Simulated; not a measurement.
# VCuO3: a trial structure relaxed, part 4 of 4

Aim: relax VCuO3 from this start, hexagonal perovskite (2H) type (P6_3/mmc, No. 194), and see where it ends.

DFT PBE, scalar-relativistic, plane waves, PAW.

## Step 5: Full relaxation

Contents of input.yaml:

```yaml
crystal:
  lattice:
    - [4.7580390812, 0.0, 0.0]
    - [-2.3790195406, 4.1205827166, 0.0]
    - [0.0, 0.0, 5.2782319574]
  atoms:
    - { symbol: V, position: [0.3333333333, 0.6666666667, 0.75], spin: 2.32 }
    - { symbol: V, position: [0.6666666667, 0.3333333333, 0.25], spin: 2.32 }
    - { symbol: Cu, position: [0.0, 0.0, 0.5], spin: -0.19 }
    - { symbol: Cu, position: [0.0, 0.0, 0.0], spin: -0.19 }
    - { symbol: O, position: [0.1721154542, 0.3442309084, 0.25] }
    - { symbol: O, position: [0.8278845458, 0.1721154542, 0.75] }
    - { symbol: O, position: [0.8278845458, 0.6557690916, 0.75] }
    - { symbol: O, position: [0.1721154542, 0.8278845458, 0.25] }
    - { symbol: O, position: [0.6557690916, 0.8278845458, 0.25] }
    - { symbol: O, position: [0.3442309084, 0.1721154542, 0.75] }
basis:
  ecutwfc: 420
kpoints:
  mp_grid: { grid: [12, 12, 8] }
hamiltonian:
  xc: pbe
scf:
  occupations: { method: gaussian, width: 0.1 }
output:
  forces: true
  stress: true
  eigenvalues: true
  populations: true
magnetization:
  spin_polarized: true
relax:
  adjacent_minimum: "off"
  f_tol: 0.01
  max_steps: 80
  cell: { stress_tol: 0.05 }
```

Run with:

```sh
dft run input.yaml --threads 1 --pin off --max-ram 2560MiB --backend cpu --events-out ev --progress --plain --runs-dir out
```

The log of the run:

```text
Warning: RAYON_NUM_THREADS=1 ignored (pool sized by the plan → 1); use --threads N
Engine: dft, aarch64-unknown-linux-gnu
Pseudopotentials: kind: paw
Pseudopotential: V, paw, valence charge 13, recommended cutoff 420 eV (normal), V.paw
Pseudopotential: Cu, paw, valence charge 19, recommended cutoff 420 eV (normal), Cu.paw
Pseudopotential: O, paw, valence charge 6, recommended cutoff 420 eV (normal), O.paw
Functional definition: PBE
  parameter kappa = 0.804
  parameter beta = 0.06672455060314922
  exchange = pbe_x(kappa = kappa, mu = beta*pi^2/3)
  correlation = pbe_c(beta = beta)
Crystal: 10 atoms, lattice volume = 103.484 Å³
Basis set: ecut = 420 eV, 2003 PW (Γ), exchange–correlation on 64×64×72 points (8 copies of the dense FFT grid, shifted against one another)
Bands: 64, of which v1, the nominal top of the filled ones, is band 50 counted from 1 (49 counted from 0)
Symmetry: 24 space group operations
Space group: P63/mmc (ITA 194), of the structure as read, at distance tolerance 4.7e-5 Å
Magnetic group: BNS 194.263 (UNI 1493), of the structure as read, at distance tolerance 4.7e-5 Å
k-points: 95 of 1152
Non-local potential: V, projectors of the file, l = 0: 3, l = 1: 2, l = 2: 3, l = 3: 1
Non-local potential: Cu, projectors of the file, l = 0: 3, l = 1: 2, l = 2: 3, l = 3: 1
Non-local potential: O, projectors of the file, l = 0: 2, l = 1: 2, l = 2: 1
PAW form: soft (Blöchl's): semilocal exchange-correlation on the pseudo side does not see the compensation charge
PAW one-centre angular grid: V, 590 points (default); XC on 64 Gauss nodes
PAW one-centre angular grid: Cu, 590 points (default); XC on 64 Gauss nodes
PAW one-centre angular grid: O, 110 points (default); XC on 64 Gauss nodes
Initial density: superposition of atomic densities (chi_scale 0.1, normalization cell, long waves kept (reshape's long-wave potential 0.01 eV rms))
Starting moments: Σ|m| = 5.02 μB on 4 of 10 sites
Initial wavefunctions: pseudopotential atomic-orbital guess
Functional: x = pbe(κ = 0.804, μ = 0.2195149727645171), c = pbe(β = 0.06672455060314922)
SCF iter   1: F=—  HF=-22467.139795 eV  |F-HF|=—  |Δ(HF+E_count)|=         —  Δρ=9.00e-2 (↑9.00e-2 ↓3.77e-2)  dr2=1.49e1  dr2_m=1.12e0  M=5.205 μB ∫|m|=5.880 μB  β_m=0.30  ethr=3.10e-3  ⟨swp⟩=5.3  Hψ=38270  notcnv=0
Mixer restart at iter 1: flushing history
preconditioner: auto → Kerker (q_TF=auto, 2.713 Å⁻¹)  [metal: Δε(μ)=0.002 eV  Ē_g=8.603 eV  σ=0.100 eV  W_gap=0.01  n_scr=28 (ndim 8)  ℏωp=30.1 eV  f_vac=0.000  D(μ)=9.74/eV (n_scr^D=120)]
spin=Collinear: Kerker preconditioning applied to the charge; magnetization (m = ρ↑ − ρ↓) channel mixes plain (no charge-response kernel on spin).
SCF iter   2: F=—  HF=-22467.588840 eV  |F-HF|=—  |Δ(HF+E_count)|=   4.49e-1  Δρ=4.62e-2 (↑4.62e-2 ↓2.00e-2)  dr2=3.65e0  dr2_m=3.47e-1  M=4.941 μB ∫|m|=5.793 μB  β_m=0.44  ethr=3.10e-3  ⟨swp⟩=2.2  Hψ=23386  notcnv=0  defer=947
SCF iter   3: F=—  HF=-22467.744826 eV  |F-HF|=—  |Δ(HF+E_count)|=   1.56e-1  Δρ=1.49e-2 (↑1.49e-2 ↓1.06e-2)  dr2=3.06e-1  dr2_m=5.65e-2  M=4.602 μB ∫|m|=5.752 μB  β_m=0.60  ethr=3.10e-3  ⟨swp⟩=2.0  Hψ=15483  notcnv=0  defer=957
SCF iter   4: F=—  HF=-22467.976272 eV  |F-HF|=—  |Δ(HF+E_count)|=   2.31e-1  Δρ=2.74e-2 (↑2.74e-2 ↓2.22e-2)  dr2=1.78e0  dr2_m=1.24e-2  M=4.542 μB ∫|m|=5.867 μB  β_m=0.60  ethr=3.06e-4  ⟨swp⟩=2.1  Hψ=24338  notcnv=0  defer=957
SCF iter   5: F=—  HF=-22467.789035 eV  |F-HF|=—  |Δ(HF+E_count)|=   1.87e-1  Δρ=1.21e-2 (↑1.21e-2 ↓1.02e-2)  dr2=3.50e-1  dr2_m=3.29e-2  M=4.153 μB ∫|m|=5.767 μB  β_m=0.80  ethr=3.06e-4  ⟨swp⟩=2.1  Hψ=24385  notcnv=0  defer=955
SCF iter   6: F=—  HF=-22467.837132 eV  |F-HF|=—  |Δ(HF+E_count)|=   4.81e-2  Δρ=6.68e-3 (↑4.96e-3 ↓6.68e-3)  dr2=1.16e-1  dr2_m=4.50e-3  M=4.067 μB ∫|m|=5.823 μB  β_m=0.84  ethr=3.06e-4  ⟨swp⟩=2.0  Hψ=15127  notcnv=0  defer=961
SCF iter   7: F=—  HF=-22467.827126 eV  |F-HF|=—  |Δ(HF+E_count)|=         —  Δρ=2.85e-3 (↑2.85e-3 ↓6.41e-4)  dr2=6.08e-3  dr2_m=1.75e-3  M=4.059 μB ∫|m|=5.942 μB  β_m=0.84  ethr=1.16e-4  ⟨swp⟩=2.0  Hψ=15563  notcnv=0  defer=961
Mixer restart at iter 7: flushing history
SCF iter   8: F=—  HF=-22467.832851 eV  |F-HF|=—  |Δ(HF+E_count)|=   5.73e-3  Δρ=4.53e-3 (↑3.63e-3 ↓4.53e-3)  dr2=4.54e-2  dr2_m=1.91e-3  M=3.958 μB ∫|m|=5.941 μB  β_m=0.84  ethr=6.08e-6  ⟨swp⟩=2.0  Hψ=23022  notcnv=0  defer=960
SCF iter   9: F=—  HF=-22467.829034 eV  |F-HF|=—  |Δ(HF+E_count)|=   3.82e-3  Δρ=2.83e-3 (↑2.83e-3 ↓9.71e-4)  dr2=1.08e-2  dr2_m=1.12e-3  M=4.049 μB ∫|m|=6.001 μB  β_m=0.37  ethr=6.08e-6  ⟨swp⟩=2.0  Hψ=23376  notcnv=0  defer=956
SCF iter  10: F=—  HF=-22467.828618 eV  |F-HF|=—  |Δ(HF+E_count)|=   4.17e-4  Δρ=1.12e-3 (↑1.12e-3 ↓3.12e-4)  dr2=7.55e-4  dr2_m=3.70e-4  M=4.009 μB ∫|m|=5.998 μB  β_m=0.59  ethr=6.08e-6  ⟨swp⟩=1.6  Hψ=13033  notcnv=0  defer=956
SCF iter  11: F=—  HF=-22467.828611 eV  |F-HF|=—  |Δ(HF+E_count)|=   7.29e-6  Δρ=6.95e-4 (↑5.15e-4 ↓6.95e-4)  dr2=6.25e-4  dr2_m=1.82e-4  M=3.964 μB ∫|m|=6.026 μB  β_m=0.80  ethr=7.55e-7  ⟨swp⟩=2.2  Hψ=19931  notcnv=0  defer=956
SCF iter  12: F=—  HF=-22467.828752 eV  |F-HF|=—  |Δ(HF+E_count)|=   1.42e-4  Δρ=4.59e-4 (↑4.59e-4 ↓3.48e-4)  dr2=3.51e-4  dr2_m=8.21e-5  M=3.946 μB ∫|m|=6.043 μB  β_m=0.82  ethr=6.25e-7  ⟨swp⟩=1.5  Hψ=15190  notcnv=0  defer=956
SCF iter  13: F=—  HF=-22467.828738 eV  |F-HF|=—  |Δ(HF+E_count)|=   1.38e-5  Δρ=6.49e-5 (↑6.49e-5 ↓5.36e-5)  dr2=5.85e-6  dr2_m=2.22e-6  M=3.940 μB ∫|m|=6.061 μB  β_m=0.91  ethr=3.51e-7  ⟨swp⟩=1.5  Hψ=12898  notcnv=0  defer=956
SCF iter  14: F=—  HF=-22467.828799 eV  |F-HF|=—  |Δ(HF+E_count)|=   6.03e-5  Δρ=2.33e-5 (↑2.33e-5 ↓1.28e-5)  dr2=1.08e-6  dr2_m=1.09e-7  M=3.939 μB ∫|m|=6.064 μB  β_m=0.92  ethr=5.85e-9  ⟨swp⟩=2.1  Hψ=19810  notcnv=0  defer=956
SCF iter  15: F=—  HF=-22467.828799 eV  |F-HF|=—  |Δ(HF+E_count)|=   1.62e-7  Δρ=7.59e-6 (↑5.04e-6 ↓7.59e-6)  dr2=8.20e-8  dr2_m=1.25e-8  M=3.938 μB ∫|m|=6.064 μB  β_m=0.95  ethr=1.08e-9  ⟨swp⟩=2.0  Hψ=18467  notcnv=0  defer=956
SCF iter  16: F=—  HF=-22467.828799 eV  |F-HF|=—  |Δ(HF+E_count)|=   3.16e-8  Δρ=1.20e-5 (↑1.20e-5 ↓8.05e-6)  dr2=3.61e-7  dr2_m=1.10e-8  M=3.938 μB ∫|m|=6.064 μB  β_m=0.95  ethr=8.20e-11  ⟨swp⟩=2.0  Hψ=21623  notcnv=0  defer=956
SCF iter  17: F=—  HF=-22467.828799 eV  |F-HF|=—  |Δ(HF+E_count)|=   2.01e-8  Δρ=2.88e-6 (↑2.88e-6 ↓1.69e-6)  dr2=1.55e-8  dr2_m=2.64e-9  M=3.938 μB ∫|m|=6.064 μB  β_m=0.97  ethr=8.20e-11  ⟨swp⟩=2.0  Hψ=14161  notcnv=0  defer=956
SCF iter  18: F=-22467.828799 eV  HF=-22467.828799 eV  |F-HF|=5.90e-9  |Δ(HF+E_count)|=  5.17e-10  Δρ=1.57e-6 (↑1.57e-6 ↓1.23e-6)  dr2=5.40e-9  dr2_m=4.12e-11  M=3.938 μB ∫|m|=6.064 μB  ethr=1.55e-11  ⟨swp⟩=7.4  Hψ=41752  notcnv=0
SCF 1 converged in 18 iterations: F = -22467.828799 eV  dr2 = 5.40e-9
relax step   1: F+E_penalty+E_count = -22467.82879896 eV  Δ(F+E_penalty+E_count) = +0.000e0 eV  max|allowed force component| = 1.595e-2 eV/Å  Δτ_max = 0.0000 Å  P = +0.175 GPa  Ω = 103.484 Å³  (18 SCF iters, dr2 threshold 1.00e-7 eV, accepted)
[... from here on, the SCF cycles and remarks between the steps are left out ...]
relax step   2: F+E_penalty+E_count = -22467.82870123 eV  Δ(F+E_penalty+E_count) = +9.773e-5 eV  max|allowed force component| = 9.776e-3 eV/Å  Δτ_max = 0.0000 Å  P = +0.094 GPa  Ω = 103.539 Å³  energy of the carried Pulay correction = -2.544e-4 eV  (9 SCF iters, dr2 threshold 3.79e-7 eV, accepted)
relax step   3: F+E_penalty+E_count = -22467.82865246 eV  Δ(F+E_penalty+E_count) = +4.878e-5 eV  max|allowed force component| = 1.077e-2 eV/Å  Δτ_max = 0.0000 Å  P = +0.015 GPa  Ω = 103.608 Å³  energy of the carried Pulay correction = -5.798e-4 eV  (12 SCF iters, dr2 threshold 1.88e-7 eV, accepted)
relax step   4: F+E_penalty+E_count = -22467.82851164 eV  Δ(F+E_penalty+E_count) = +1.408e-4 eV  max|allowed force component| = 8.218e-3 eV/Å  Δτ_max = 0.0010 Å  P = +0.032 GPa  Ω = 103.640 Å³  energy of the carried Pulay correction = -7.299e-4 eV  (12 SCF iters, dr2 threshold 7.25e-9 eV, accepted)
relax step   5: F+E_penalty+E_count = -22467.82941206 eV  Δ(F+E_penalty+E_count) = -9.004e-4 eV  max|allowed force component| = 8.409e-3 eV/Å  Δτ_max = 0.0000 Å  P = +0.047 GPa  Ω = 103.640 Å³  stress off target by 1.17e-1 GPa  SCF on the basis re-selected at this cell (its energy is not comparable with the rows above)  (12 SCF iters)
relax step   6: F+E_penalty+E_count = -22467.82921738 eV  Δ(F+E_penalty+E_count) = +1.947e-4 eV  max|allowed force component| = 3.243e-4 eV/Å  Δτ_max = 0.0000 Å  P = -0.009 GPa  Ω = 103.683 Å³  energy of the carried Pulay correction = -2.388e-4 eV  (12 SCF iters, dr2 threshold 3.43e-8 eV, accepted)
relax step   7: F+E_penalty+E_count = -22467.82945373 eV  Δ(F+E_penalty+E_count) = -2.364e-4 eV  max|allowed force component| = 2.498e-4 eV/Å  Δτ_max = 0.0000 Å  P = -0.008 GPa  Ω = 103.683 Å³  stress off target by 1.40e-2 GPa  SCF on the basis re-selected at this cell (its energy is not comparable with the rows above)  (9 SCF iters)
basis re-selected at this cell: Δ(F+E_penalty+E_count) = -2.364e-4 eV, ΔP = +0.002 GPa vs the last step (what re-selecting the basis moved, of the pressure what is left beyond the Pulay correction that the steps carried, after the strain that the cell walked since its last selection, with what the two solves' SCF thresholds leave and, on support functions, any second-order correction that the steps lacked; it is no measure of the basis error at this ecutwfc). This SCF's stress stands 1.40e-2 GPa from its target on what of the cell is left free (relax.cell.stress_tol is 5.00e-2 GPa) and its largest allowed force component is 2.50e-4 eV/Å (relax.f_tol is 1.00e-2 eV/Å): within both
an SCF from ferrimagnetic starting moments (-2.33, 2.33, -0.19, -0.19, 0.00, 0.00, 0.00, 0.00, 0.00, 0.00 Bohr magnetons, atom by atom) was not made, so that it is not known whether that order lies lower: the deck asks for what bars it, or types moments that do (magnetization.spin_polarized, in the input reference, names some of the keys), or the run goes by scf.lower_state_search: light, the default, which as a rule tries one only behind a close that has lost an order of both signs, or on which an open d or half-filled 4f shell of a PAW file has lost a moment that was set nearer to Hund's than to what is left; or, under a Hubbard U, one that names an f shell that the input leaves bare beside given moments, or a larger moment for a shell of low spin that is given one. standard, with a start from the atoms, tries one behind each close (in a relaxation, ahead of its steps or at their end). To set out from that order, type those moments (crystal.atoms[].spin; where shells were raised to Hund's moment, beside crystal.symmetry.detect: false) under scf.lower_state_search: light. The bands of the close that named these starting moments, or of the one ahead of a search that led to it (under cold or Methfessel-Paxton smearing those of the Gaussian ahead of it) read a cost of +8.00 meV for the turn to them, carried on from a small turn (+8.00 by the pairs of d shells alone)
SCF converged after 9 iterations
Magnetization: 3.9303 μB (51.9652 up, 48.0348 down)
Absolute magnetization: 6.0671 μB (∫|ρ↑−ρ↓|, with the PAW one-centre terms)
Spin contamination: 0.7634 ħ² per cell (⟨S²⟩ above its minimum at these occupations)
Per-site moments (μB) at R_I (Å): [(2.0962052246278473, 0.9795768426140968), (2.096205224627847, 0.9795768426140966), (-0.18427555513796323, 0.8001589673022018), (-0.184275555137963, 0.8001589673022016), (-0.10843835080141752, 0.8001589673022018), (-0.10843835080141752, 0.8001589673022018), (-0.1084383508014172, 0.8001589673022016), (-0.10843835080141774, 0.8001589673022018), (-0.1084383508014178, 0.8001589673022018), (-0.10843835080141769, 0.8001589673022016)]
Free energy (F): -22467.829454 eV
Harris-Foulkes:  -22467.829454 eV  (|F-HF|=5.46e-11)
Internal energy: -22467.782714 eV  (E = F + TS)
E sigma→0 (E₀):  -22467.806084 eV
Entropy (-TS):   -0.046740 eV (-4.674 meV/atom)
Fermi energy:    11.238316 eV
--- Per-component energies (eV) ---
  E_band       = -1323.280833
  E_kinetic    = 2292.916241
  E_local      = -14522.239522  (includes V_loc(G=0)·N_el)
  E_nonlocal   = 971.685533
  E_hartree    = 6262.849282
  E_xc         = -874.825740
  E_vxc        = -1116.181877  (∫ρ·V_xc dr)
  E_paw        = -6479.386103  (= ΣΔE_a)
  E_vpaw       = -1475.175719  (= ΣTr[D̂ρ^β])
  E_aug_tail   = 0.015345  (compensation charges beyond the density's cutoff)
  E_ewald      = -10118.797748
  E_smearing   = -0.046740  (= −TS)
  E_closure    = 0.000000  (closes the sum)
  Σ components = -22467.829454   (vs F -22467.829454, Δ=0.00e0)
--- Forces (eV/Å), atoms counted from 1 ---
  atom   1  V      0.00000000     0.00000000     0.00000000
  atom   2  V     -0.00000000    -0.00000000    -0.00000000
  atom   3  Cu     0.00000000    -0.00000000     0.00000000
  atom   4  Cu     0.00000000     0.00000000     0.00000000
  atom   5  O     -0.00000000    -0.00024982     0.00000000
  atom   6  O      0.00021635    -0.00012491     0.00000000
  atom   7  O      0.00000000     0.00024982    -0.00000000
  atom   8  O     -0.00021635     0.00012491    -0.00000000
  atom   9  O      0.00021635     0.00012491    -0.00000000
  atom  10  O     -0.00021635    -0.00012491     0.00000000
  max |Σ_I F_I| component: 2.31e-17 eV/Å
--- Stress (GPa, compression-positive) ---
       -0.014043       0.000000       0.000000
        0.000000      -0.014043       0.000000
        0.000000       0.000000       0.005575
  P = ⅓ Tr σ = -0.0075 GPa (-0.075 kbar)
--- Band table (eV; the first three rows and the last of 190) ---
  k-point 0 ↑: bands = ["-102.2915", "-102.2888", "-59.7974", "-59.7580", "-59.5880", "-59.5880", "-59.5840", "-59.5840", "-54.4869", "-54.4856", "-28.3358", "-28.3358", "-28.3304", "-28.3304", "-28.2454", "-28.2335", "-8.7991", "-7.8955", "-6.3223", "-6.3223", "-6.3005", "-6.3005", "3.4166", "4.0416", "4.7440", "4.8166", "4.8166", "5.8456", "5.8456", "6.3837", "6.3837", "7.2966", "7.2966", "7.5977", "7.5977", "7.7516", "7.7516", "8.0328", "8.1299", "8.5270", "9.1169", "9.1169", "9.9264", "10.0781", "10.0781", "10.2654", "10.6976", "10.6976", "10.7650", "10.7650", "11.0094", "11.0284", "11.0284", "11.0705", "11.0705", "11.5114", "11.7795", "11.7795", "12.2961", "12.2961", "13.6765", "16.2289", "18.6524", "20.9230"]
[... 3 lines left out ...]
--- Relaxed structure (5 steps of the walk, 5 accepted, 2 SCFs on fresh bases) ---
  F+E_penalty+E_count = -22467.82945373 eV   max|allowed force component| = 2.498e-4 eV/Å   (the final SCF, on the basis selected at the relaxed cell)
  cell:  # Å, volume = 103.6828 Å³
    - [4.748657816841974, -1.0409795087646623e-33, 8.132652412223923e-35]
    - [-2.374328908420987, 4.1124583032647015, 1.8823695458575857e-34]
    - [9.021789255538266e-35, 2.932081508049937e-34, 5.309266161338605]
  atoms:
    - { symbol: V, position: [0.3333333333333333, 0.6666666666666667, 0.7500000000000001] }
    - { symbol: V, position: [0.6666666666666667, 0.3333333333333333, 0.25] }
    - { symbol: Cu, position: [8.949086124729773e-36, 1.757286699273399e-36, 0.5] }
    - { symbol: Cu, position: [8.999656763515701e-36, 1.3453513106774894e-35, -1.3302976537564996e-36] }
    - { symbol: O, position: [0.171984490319518, 0.343968980639036, 0.25] }
    - { symbol: O, position: [0.828015509680482, 0.171984490319518, 0.7500000000000001] }
    - { symbol: O, position: [0.828015509680482, 0.6560310193609641, 0.7500000000000001] }
    - { symbol: O, position: [0.17198449031951815, 0.8280155096804822, 0.25] }
    - { symbol: O, position: [0.6560310193609641, 0.8280155096804822, 0.25] }
    - { symbol: O, position: [0.3439689806390359, 0.171984490319518, 0.7500000000000001] }
--- Löwdin populations: 10 sites ---
  site symbol       q [e]    m [muB]
     0      V     11.7588     2.5026
     1      V     11.7588     2.5026
     2     Cu     17.7561    -0.1528
     3     Cu     17.7561    -0.1528
     4      O      6.7457    -0.1313
     5      O      6.7457    -0.1313
     6      O      6.7457    -0.1313
     7      O      6.7457    -0.1313
     8      O      6.7457    -0.1313
     9      O      6.7457    -0.1313
  spilling = 0.004960 (of n_electrons = 100.000000)
```

It took 16 min on 1 thread of Arm Neoverse V1, shared host; peak memory 1.1 GiB.

The steps of the relaxation:

| step | energy from step 1 (eV/cell) | largest force component (eV/Å) | pressure (GPa) | volume (Å³) |
| --- | --- | --- | --- | --- |
| 1 | 0.0000 | 0.0159 | 0.18 | 103.48 |
| 2 | 0.0001 | 0.0098 | 0.09 | 103.54 |
| 3 | 0.0001 | 0.0108 | 0.01 | 103.61 |
| 4 | 0.0003 | 0.0082 | 0.03 | 103.64 |
| 5 | -0.0006 | 0.0084 | 0.05 | 103.64 |
| 6 | -0.0004 | 0.0003 | -0.01 | 103.68 |
| 7 | -0.0007 | 0.0003 | -0.01 | 103.68 |

Step 1 is the start. Steps 5, 7 each repeat the geometry before them on a plane-wave basis chosen anew, so the energy can jump there without any move.

|  | before | after | change |
| --- | --- | --- | --- |
| a (Å) | 4.758 | 4.749 | -0.2 % |
| b (Å) | 4.758 | 4.749 | -0.2 % |
| c (Å) | 5.278 | 5.309 | +0.6 % |
| volume (Å³/atom) | 10.35 | 10.37 | +0.2 % |
| shortest distance (Å) | 1.937 | 1.940 | +0.1 % |
| space group (0.01 Å) | P6_3/mmc | P6_3/mmc | same |

Forces and stress were held to the start's 24 operations: a distortion of lower symmetry was not tested.

By site:

```
atom  moment in the atom's sphere (μB)  Löwdin electrons
  V1                              2.10             11.76
  V2                              2.10             11.76
 Cu3                             -0.18             17.76
 Cu4                             -0.18             17.76
  O5                             -0.11              6.75
  O6                             -0.11              6.75
  O7                             -0.11              6.75
  O8                             -0.11              6.75
  O9                             -0.11              6.75
 O10                             -0.11              6.75
```

The Löwdin counts miss 0.50 of the 100 electrons, which the atomic orbitals do not span, so they are no charges.

## Step 6: Results

The summary covers parts 1 to 4. Changes of volume or cell count from the first structure of part 1.

Formation energies count from the elements, computed with the same settings in runs not shown here.

| quantity | value |
| --- | --- |
| cell | a = 4.749 Å, b = 4.749 Å, c = 5.309 Å, α = 90.00°, β = 90.00°, γ = 120.00° |
| space group | P6_3/mmc (No. 194) |
| volume | 10.37 Å³/atom |
| gap on the mesh | none (metal) |
| formation energy from the elements | -0.282 eV/atom |
| largest moment | 2.10 μB |

The space group stayed P6_3/mmc, and from the first guess the volume went from 15.57 to 10.37 Å³/atom. With -0.28 eV/atom it lies under the elements, which doesn't yet make it stable against other compounds of them.
